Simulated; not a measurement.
# BaTaH6: what a guessed cell relaxes into

The task: take a trial cell of BaTaH6 to zero force and stress.

Method: DFT PBE, scalar-relativistic, plane waves, PAW.

## 1. Starting point

The structure is cubic, space group Fm-3m (No. 225). Conventional cell: a = 8.398 Å, b = 8.398 Å, c = 8.398 Å, α = 90.00°, β = 90.00°, γ = 90.00°. Around Ba (site symmetry m-3m) lie 6 H at 2.10 Å. Ta (site symmetry m-3m) has 6 H at 2.10 Å as nearest neighbours. Around H (site symmetry 4mm) lie 1 Ba at 2.10 Å and 1 Ta at 2.10 Å.

Coordinates:

```cif
data_structure
_symmetry_space_group_name_H-M 'P 1'
_symmetry_Int_Tables_number 1
_cell_length_a 5.9384
_cell_length_b 5.9384
_cell_length_c 5.9384
_cell_angle_alpha 60.000
_cell_angle_beta 60.000
_cell_angle_gamma 60.000
_cell_volume 148.08
loop_
_atom_site_label
_atom_site_type_symbol
_atom_site_fract_x
_atom_site_fract_y
_atom_site_fract_z
_atom_site_occupancy
Ba1 Ba 0.00000 0.00000 0.00000 1
Ta1 Ta 0.50000 0.50000 0.50000 1
H1 H 0.75000 0.25000 0.25000 1
H2 H 0.25000 0.75000 0.75000 1
H3 H 0.25000 0.75000 0.25000 1
H4 H 0.75000 0.25000 0.75000 1
H5 H 0.25000 0.25000 0.75000 1
H6 H 0.75000 0.75000 0.25000 1
```

The cell is invented: ordered mixture on the cation sites of rhenium trioxide (Fm-3m, No. 225). The dimensions are guesses.

## 2. Probe: one point on a coarse mesh

input.yaml

```yaml
crystal:
  lattice:
    - [0.0, 4.1990696, 4.1990696]
    - [4.1990696, 0.0, 4.1990696]
    - [4.1990696, 4.1990696, 0.0]
  atoms:
    - { symbol: Ba, position: [0.0, 0.0, 0.0] }
    - { symbol: Ta, position: [0.5, 0.5, 0.5] }
    - { symbol: H, position: [0.75, 0.25, 0.25] }
    - { symbol: H, position: [0.25, 0.75, 0.75] }
    - { symbol: H, position: [0.25, 0.75, 0.25] }
    - { symbol: H, position: [0.75, 0.25, 0.75] }
    - { symbol: H, position: [0.25, 0.25, 0.75] }
    - { symbol: H, position: [0.75, 0.75, 0.25] }
basis:
  ecutwfc: 420
kpoints:
  mp_grid: { grid: [4, 4, 4] }
hamiltonian:
  xc: pbe
scf:
  occupations: { method: gaussian, width: 0.1 }
  lower_state_search: "off"
output:
  forces: true
  stress: true
  eigenvalues: true
```

Launch:

```bash
> dft run input.yaml --threads 1 --pin off --max-ram 2048MiB --backend cpu --events-out ev --progress --plain --runs-dir out
```

The program printed, cut to the lines that bear on the results:

```text
[...]
SCF converged after 8 iterations
Free energy (F): -15972.146105 eV
[...]
E sigma→0 (E₀):  -15972.124317 eV
Entropy (-TS):   -0.043576 eV (-5.447 meV/atom)
Fermi energy:    2.812058 eV
[...]
--- Forces (eV/Å), atoms counted from 1 ---
  atom   1  Ba    -0.00000000    -0.00000000     0.00000000
  atom   2  Ta     0.00000000    -0.00000000     0.00000000
  atom   3  H      3.35978873     0.00000000     0.00000000
  atom   4  H     -3.35978873    -0.00000000    -0.00000000
  atom   5  H     -0.00000000     3.35978873     0.00000000
  atom   6  H      0.00000000    -3.35978873     0.00000000
  atom   7  H      0.00000000     0.00000000     3.35978873
  atom   8  H      0.00000000     0.00000000    -3.35978873
[...]
--- Stress (GPa, compression-positive) ---
        0.894942      -0.000000      -0.000000
       -0.000000       0.894942      -0.000000
       -0.000000       0.000000       0.894942
  P = ⅓ Tr σ = 0.8949 GPa (8.949 kbar)
--- Band table (eV; the first three rows and the last of 8) ---
  k-point 0: bands = ["-66.9530", "-33.2372", "-33.2372", "-33.2372", "-23.6959", "-9.3743", "-9.3743", "-9.3743", "-2.4867", "-1.0681", "-1.0681", "1.7064", "1.7064", "1.7064", "2.7763", "2.7763", "2.7763", "5.4575", "5.4575", "6.8009", "6.8009", "6.8009", "7.6196"]
[...]
```

It took 3.2 s on 1 thread of AMD EPYC 7B13 (Zen 3), shared host; peak memory 0.43 GiB.

Read-out: pressure 0.9 GPa, largest force 3.36 eV/Å, gap on this mesh none (metal). A cheap, loose relaxation comes first.

(Continued in part 2 of 3.)
